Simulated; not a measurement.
# Te2Mo: lattice vibrations and screening, part 2 of 4

The task, for Te2Mo: find the equilibrium cell, tighten the relaxation for response calculations, get the zone-centre modes and read the electric field gradients at the nuclei.

DFT PBE+D3(BJ), scalar-relativistic, plane waves, PAW. Earlier steps stand in the parts before.

### 4 Relaxing to 0.001 eV/Å, with the smearing for a metal

Response functions are second derivatives at a minimum, so forces and stress are first brought close to zero on the mesh and occupations that the response runs use.

Input file input.yaml:

```yaml
crystal:
  lattice:
    - [3.4699031811, 0.0, 0.0]
    - [0.0, 6.332666016, 0.0]
    - [0.0, 0.0, 13.2737888641]
  atoms:
    - { symbol: Mo, position: [0.0, 0.6045887035, 0.5002887484] }
    - { symbol: Mo, position: [0.5, 0.3954112965, 0.0002887484] }
    - { symbol: Mo, position: [0.0, 0.0332266554, 0.0149080474] }
    - { symbol: Mo, position: [0.5, 0.9667733446, 0.5149080474] }
    - { symbol: Te, position: [0.0, 0.8601168145, 0.6627728023] }
    - { symbol: Te, position: [0.5, 0.1398831855, 0.1627728023] }
    - { symbol: Te, position: [0.0, 0.642811908, 0.1141870902] }
    - { symbol: Te, position: [0.5, 0.357188092, 0.6141870902] }
    - { symbol: Te, position: [0.0, 0.29286017, 0.8525393501] }
    - { symbol: Te, position: [0.5, 0.70713983, 0.3525393501] }
    - { symbol: Te, position: [0.0, 0.2144742742, 0.4005039616] }
    - { symbol: Te, position: [0.5, 0.7855257258, 0.9005039616] }
basis:
  ecutwfc: 420
kpoints:
  mp_grid: { grid: [10, 6, 4] }
hamiltonian:
  xc: pbe
  dispersion: d3bj
scf:
  occupations: { method: fermi_dirac, width: 0.15 }
output:
  forces: true
  stress: true
  eigenvalues: true
relax:
  adjacent_minimum: "off"
  f_tol: 0.001
  max_steps: 60
  cell: { stress_tol: 0.01 }
```

Command:

```bash
$ dft run input.yaml --threads 8 --pin off --max-ram 22528MiB --backend cpu --events-out ev --progress --plain --runs-dir out
```

Log:

```text
Warning: RAYON_NUM_THREADS=8 ignored (pool sized by the plan → 8); use --threads N
band count auto-derived: 113 (N_el = 184.0; filled up to band 92; 111 by the electrons, moments and atoms)
Engine: dft, x86_64-unknown-linux-gnu
Pseudopotentials: kind: paw
Pseudopotential: Mo, paw, valence charge 14, recommended cutoff 420 eV (normal), Mo.paw
Pseudopotential: Te, paw, valence charge 16, recommended cutoff 420 eV (normal), Te.paw
Functional definition: PBE
  parameter kappa = 0.804
  parameter beta = 0.06672455060314922
  exchange = pbe_x(kappa = kappa, mu = beta*pi^2/3)
  correlation = pbe_c(beta = beta)
Crystal: 12 atoms, lattice volume = 291.675 Å³
Basis set: ecut = 420 eV, 5703 PW (Γ), exchange–correlation on 48×90×180 points (8 copies of the dense FFT grid, shifted against one another)
Bands: 113, of which v1, the nominal top of the filled ones, is band 92 counted from 1 (91 counted from 0)
Symmetry: 4 space group operations
Space group: Pmn21 (ITA 31), of the structure as read, at distance tolerance 6.6e-5 Å
k-points: 72 of 240 (time reversal used)
Non-local potential: Mo, projectors of the file, l = 0: 3, l = 1: 2, l = 2: 2, l = 3: 1
Non-local potential: Te, projectors of the file, l = 0: 2, l = 1: 2, l = 2: 2, l = 3: 2
PAW form: soft (Blöchl's): semilocal exchange-correlation on the pseudo side does not see the compensation charge
PAW one-centre angular grid: Mo, 590 points (default); XC on 64 Gauss nodes
PAW one-centre angular grid: Te, 590 points (default); XC on 64 Gauss nodes
Initial density: superposition of atomic densities (neutral atoms: chi_scale 0, normalization atom), corrected by the library's trained network
Initial wavefunctions: pseudopotential atomic-orbital guess
Functional: x = pbe(κ = 0.804, μ = 0.2195149727645171), c = pbe(β = 0.06672455060314922)
SCF iter   1: F=—  HF=-75673.177024 eV  |F-HF|=—  |Δ(HF+E_count)|=         —  Δρ=3.89e-3  dr2=2.31e-2  ethr=1.77e-3  ⟨swp⟩=6.8  Hψ=30392  notcnv=0  defer=27
preconditioner: auto → LDOS  [metal: Δε(μ)=0.009 eV  Ē_g=7.645 eV  σ=0.150 eV  W_gap=0.01  n_scr=84 (ndim 8)  ℏωp=18.4 eV  f_vac=0.011  D(μ)=4.38/eV (n_scr^D=16)  β→1.0]
SCF iter   2: F=—  HF=-75673.193610 eV  |F-HF|=—  |Δ(HF+E_count)|=   1.66e-2  Δρ=1.44e-3  dr2=2.15e-2  ethr=1.25e-5  ⟨swp⟩=2.7  Hψ=17649  notcnv=0  defer=29
SCF iter   3: F=—  HF=-75673.191285 eV  |F-HF|=—  |Δ(HF+E_count)|=   2.32e-3  Δρ=6.20e-4  dr2=3.55e-3  ethr=1.17e-5  ⟨swp⟩=2.0  Hψ=9760  notcnv=0  defer=29
SCF iter   4: F=—  HF=-75673.190964 eV  |F-HF|=—  |Δ(HF+E_count)|=   3.21e-4  Δρ=1.74e-4  dr2=2.56e-4  ethr=1.93e-6  ⟨swp⟩=1.1  Hψ=8155  notcnv=0  defer=29
SCF iter   5: F=—  HF=-75673.190932 eV  |F-HF|=—  |Δ(HF+E_count)|=   3.16e-5  Δρ=3.41e-5  dr2=9.07e-6  ethr=1.39e-7  ⟨swp⟩=2.0  Hψ=9307  notcnv=0  defer=29
SCF iter   6: F=—  HF=-75673.190881 eV  |F-HF|=—  |Δ(HF+E_count)|=   5.06e-5  Δρ=7.20e-6  dr2=2.40e-7  ethr=4.93e-9  ⟨swp⟩=2.2  Hψ=11520  notcnv=0  defer=29
SCF iter   7: F=-75673.190881 eV  HF=-75673.190881 eV  |F-HF|=9.75e-10  |Δ(HF+E_count)|=   6.30e-8  Δρ=1.92e-6  dr2=1.15e-8  ethr=5.43e-11  ⟨swp⟩=11.2  Hψ=34007  notcnv=0
SCF 1 converged in 7 iterations: F = -75673.190881 eV  dr2 = 1.15e-8
relax step   1: F+E_penalty+E_count = -75673.19088148 eV  Δ(F+E_penalty+E_count) = +0.000e0 eV  max|allowed force component| = 3.145e-2 eV/Å  Δτ_max = 0.0000 Å  P = +0.043 GPa  Ω = 291.675 Å³  (7 SCF iters, dr2 threshold 1.00e-7 eV, accepted)
[... from here on, the SCF cycles and remarks between the steps are left out ...]
relax step   2: F+E_penalty+E_count = -75673.18916783 eV  Δ(F+E_penalty+E_count) = +1.714e-3 eV  max|allowed force component| = 5.424e-2 eV/Å  Δτ_max = 0.0361 Å  P = -0.163 GPa  Ω = 291.961 Å³  energy of the carried Pulay correction = -5.865e-5 eV  (6 SCF iters, dr2 threshold 1.39e-7 eV, rejected (line search))
relax step   3: F+E_penalty+E_count = -75673.19223199 eV  Δ(F+E_penalty+E_count) = -1.351e-3 eV  max|allowed force component| = 7.212e-3 eV/Å  Δτ_max = 0.0174 Å  P = +0.010 GPa  Ω = 291.762 Å³  energy of the carried Pulay correction = -1.786e-5 eV  (10 SCF iters, accepted)
relax step   4: F+E_penalty+E_count = -75673.19225690 eV  Δ(F+E_penalty+E_count) = -2.491e-5 eV  max|allowed force component| = 6.566e-3 eV/Å  Δτ_max = 0.0018 Å  P = -0.010 GPa  Ω = 291.673 Å³  energy of the carried Pulay correction = +3.819e-7 eV  (5 SCF iters, dr2 threshold 3.25e-9 eV, accepted)
relax step   5: F+E_penalty+E_count = -75673.19224630 eV  Δ(F+E_penalty+E_count) = +1.060e-5 eV  max|allowed force component| = 1.039e-3 eV/Å  Δτ_max = 0.0008 Å  P = -0.008 GPa  Ω = 291.765 Å³  energy of the carried Pulay correction = -1.846e-5 eV  (5 SCF iters, dr2 threshold 2.69e-9 eV, accepted)
relax step   6: F+E_penalty+E_count = -75673.19225631 eV  Δ(F+E_penalty+E_count) = -1.002e-5 eV  max|allowed force component| = 5.208e-4 eV/Å  Δτ_max = 0.0004 Å  P = +0.001 GPa  Ω = 291.722 Å³  energy of the carried Pulay correction = -9.745e-6 eV  (6 SCF iters, dr2 threshold 6.75e-11 eV, accepted)
relax step   7: F+E_penalty+E_count = -75673.19226432 eV  Δ(F+E_penalty+E_count) = -8.008e-6 eV  max|allowed force component| = 5.180e-4 eV/Å  Δτ_max = 0.0000 Å  P = +0.001 GPa  Ω = 291.722 Å³  stress off target by 2.22e-3 GPa  SCF on the basis re-selected at this cell (its energy is not comparable with the rows above)  (6 SCF iters)
basis re-selected at this cell: Δ(F+E_penalty+E_count) = -8.008e-6 eV, ΔP = -0.000 GPa vs the last step (what re-selecting the basis moved, of the pressure what is left beyond the Pulay correction that the steps carried, after the strain that the cell walked since its last selection, with what the two solves' SCF thresholds leave and, on support functions, any second-order correction that the steps lacked; it is no measure of the basis error at this ecutwfc). This SCF's stress stands 2.22e-3 GPa from its target on what of the cell is left free (relax.cell.stress_tol is 1.00e-2 GPa) and its largest allowed force component is 5.18e-4 eV/Å (relax.f_tol is 1.00e-3 eV/Å): within both
SCF converged after 6 iterations
Free energy (F): -75673.192264 eV
Harris-Foulkes:  -75673.192264 eV  (|F-HF|=1.46e-11)
Internal energy: -75672.853880 eV  (E = F + TS)
E sigma→0 (E₀):  -75673.023072 eV
Entropy (-TS):   -0.338385 eV (-28.199 meV/atom)
Fermi energy:    13.268749 eV
--- Per-component energies (eV) ---
  E_band       = -2203.861082
  E_kinetic    = 3220.996853
  E_local      = -14001.247364  (includes V_loc(G=0)·N_el)
  E_nonlocal   = -1906.174223
  E_hartree    = 7929.366301
  E_xc         = -1733.171050
  E_vxc        = -1756.121610  (∫ρ·V_xc dr)
  E_paw        = -50107.364044  (= ΣΔE_a)
  E_vpaw       = -3620.046115  (= ΣTr[D̂ρ^β])
  E_aug_tail   = -0.001248  (compensation charges beyond the density's cutoff)
  E_ewald      = -19068.647617
  E_disp       = -6.611487  (pairwise vdW)
  E_smearing   = -0.338385  (= −TS)
  E_closure    = 0.000000  (closes the sum)
  Σ components = -75673.192264   (vs F -75673.192264, Δ=0.00e0)
--- Forces (eV/Å), atoms counted from 1 ---
  atom   1  Mo    -0.00000000    -0.00014494     0.00051802
  atom   2  Mo     0.00000000     0.00014494     0.00051802
  atom   3  Mo    -0.00000000    -0.00025493    -0.00036584
  atom   4  Mo     0.00000000     0.00025493    -0.00036584
  atom   5  Te    -0.00000000    -0.00010264     0.00012749
  atom   6  Te     0.00000000     0.00010264     0.00012749
  atom   7  Te     0.00000000    -0.00008353     0.00003741
  atom   8  Te    -0.00000000     0.00008353     0.00003741
  atom   9  Te     0.00000000    -0.00007837    -0.00026765
  atom  10  Te     0.00000000     0.00007837    -0.00026765
  atom  11  Te     0.00000000    -0.00028013    -0.00004940
  atom  12  Te    -0.00000000     0.00028013    -0.00004940
  max |Σ_I F_I| component: 2.70e-8 eV/Å
--- Stress (GPa, compression-positive) ---
        0.002217      -0.000000       0.000000
       -0.000000      -0.000298       0.000000
        0.000000       0.000000       0.000545
  P = ⅓ Tr σ = 0.0008 GPa (0.008 kbar)
--- Band table (eV; the first three rows and the last of 72) ---
  k-point 0: bands = ["-47.8101", "-47.8101", "-47.7511", "-47.7511", "-23.8438", "-23.8430", "-23.8313", "-23.8313", "-23.8304", "-23.8303", "-23.8208", "-23.8201", "-23.8059", "-23.8052", "-23.7941", "-23.7920", "-23.7917", "-23.7915", "-23.7879", "-23.7877", "-23.7814", "-23.7814", "-23.7768", "-23.7761", "-23.7757", "-23.7739", "-23.7698", "-23.7684", "-23.7669", "-23.7656", "-23.7653", "-23.7649", "-23.7490", "-23.7489", "-23.7376", "-23.7375", "-23.7141", "-23.7138", "-23.7060", "-23.7059", "-23.6996", "-23.6990", "-23.6944", "-23.6942", "-22.0647", "-22.0647", "-21.9606", "-21.9605", "-21.9568", "-21.9568", "-21.8067", "-21.8066", "-21.8000", "-21.8000", "-21.6519", "-21.6519", "-0.1627", "0.3256", "0.7381", "1.5244", "1.7067", "1.9486", "2.0279", "2.3458", "7.1117", "7.2374", "7.5859", "7.9496", "8.5260", "8.8201", "8.9179", "9.1049", "9.4878", "10.6073", "10.6102", "10.6911", "10.7378", "10.7620", "11.0611", "11.1358", "11.2480", "11.4254", "11.7969", "11.9687", "12.2130", "12.4499", "12.6346", "12.7962", "12.9066", "13.0576", "13.3947", "13.6689", "13.6727", "13.9044", "14.0684", "14.2079", "14.3436", "15.0758", "15.1611", "15.1952", "15.5122", "16.0439", "16.0568", "16.2109", "16.2409", "16.4699", "16.6748", "16.9599", "17.7527", "17.8495", "18.3597", "18.6703", "19.0188"]
[... 3 lines left out ...]
--- Relaxed structure (6 steps of the walk, 5 accepted, 1 SCFs on fresh bases) ---
  F+E_penalty+E_count = -75673.19226432 eV   max|allowed force component| = 5.180e-4 eV/Å   (the final SCF, on the basis selected at the relaxed cell)
  cell:  # Å, volume = 291.7224 Å³
    - [3.4636871077086258, -5.12774355847595e-19, 4.803036700105736e-19]
    - [-9.35826899966398e-19, 6.349524374711888, 7.245419789147152e-34]
    - [1.8373565986217587e-18, 1.5186995851339595e-33, 13.264468995320902]
  atoms:
    - { symbol: Mo, position: [1.8097829424733193e-19, 0.6021815893354427, 0.5005848823306474] }
    - { symbol: Mo, position: [0.49999999999999994, 0.39781841066455736, 0.0005848823306472416] }
    - { symbol: Mo, position: [-9.02850281487203e-20, 0.03473513728493816, 0.014613545526854415] }
    - { symbol: Mo, position: [0.49999999999999994, 0.965264862715062, 0.5146135455268545] }
    - { symbol: Te, position: [2.0740050658980494e-19, 0.8582420502604274, 0.6626905363813299] }
    - { symbol: Te, position: [0.49999999999999994, 0.14175794973957265, 0.16269053638133] }
    - { symbol: Te, position: [-2.8131334127688874e-19, 0.6455155707862154, 0.11422197115356411] }
    - { symbol: Te, position: [0.49999999999999994, 0.3544844292137846, 0.6142219711535639] }
    - { symbol: Te, position: [-1.57155942577016e-19, 0.29424211929972094, 0.8526201194019989] }
    - { symbol: Te, position: [0.49999999999999994, 0.7057578807002792, 0.3526201194019988] }
    - { symbol: Te, position: [1.2627969119698207e-19, 0.2133011950720052, 0.40046894520560544] }
    - { symbol: Te, position: [0.49999999999999994, 0.7866988049279949, 0.9004689452056055] }
```

It took 91 s on 8 threads of AMD EPYC 9R45 (Zen 5), shared host; peak memory 2.8 GiB.

Relaxation path:

```
step  E - E(step 1) (eV/cell)  largest force component (eV/Å)  pressure (GPa)  volume (Å³)
   1                   0.0000                          0.0315            0.04       291.67
   2                   0.0017                          0.0542           -0.16       291.96
   3                  -0.0014                          0.0072            0.01       291.76
   4                  -0.0014                          0.0066           -0.01       291.67
   5                  -0.0014                          0.0010           -0.01       291.76
   6                  -0.0014                          0.0005            0.00       291.72
   7                  -0.0014                          0.0005            0.00       291.72
```

Step 1 is the start. Step 7 repeats the geometry before it on a plane-wave basis chosen anew for that cell, so its energy need not be comparable with the rows above. Step 2 was tried and not accepted.

|  | before | after | change |
| --- | --- | --- | --- |
| a (Å) | 3.470 | 3.464 | -0.2 % |
| b (Å) | 6.333 | 6.350 | +0.3 % |
| c (Å) | 13.274 | 13.264 | -0.1 % |
| volume (Å³/atom) | 24.31 | 24.31 | 0.0 % |
| shortest distance (Å) | 2.696 | 2.696 | 0.0 % |
| space group (0.01 Å) | Pmn2_1 | Pmn2_1 | same |

Forces and stress were held to the start's 4 operations: a distortion of lower symmetry was not tested.

(Continued in part 3 of 4.)
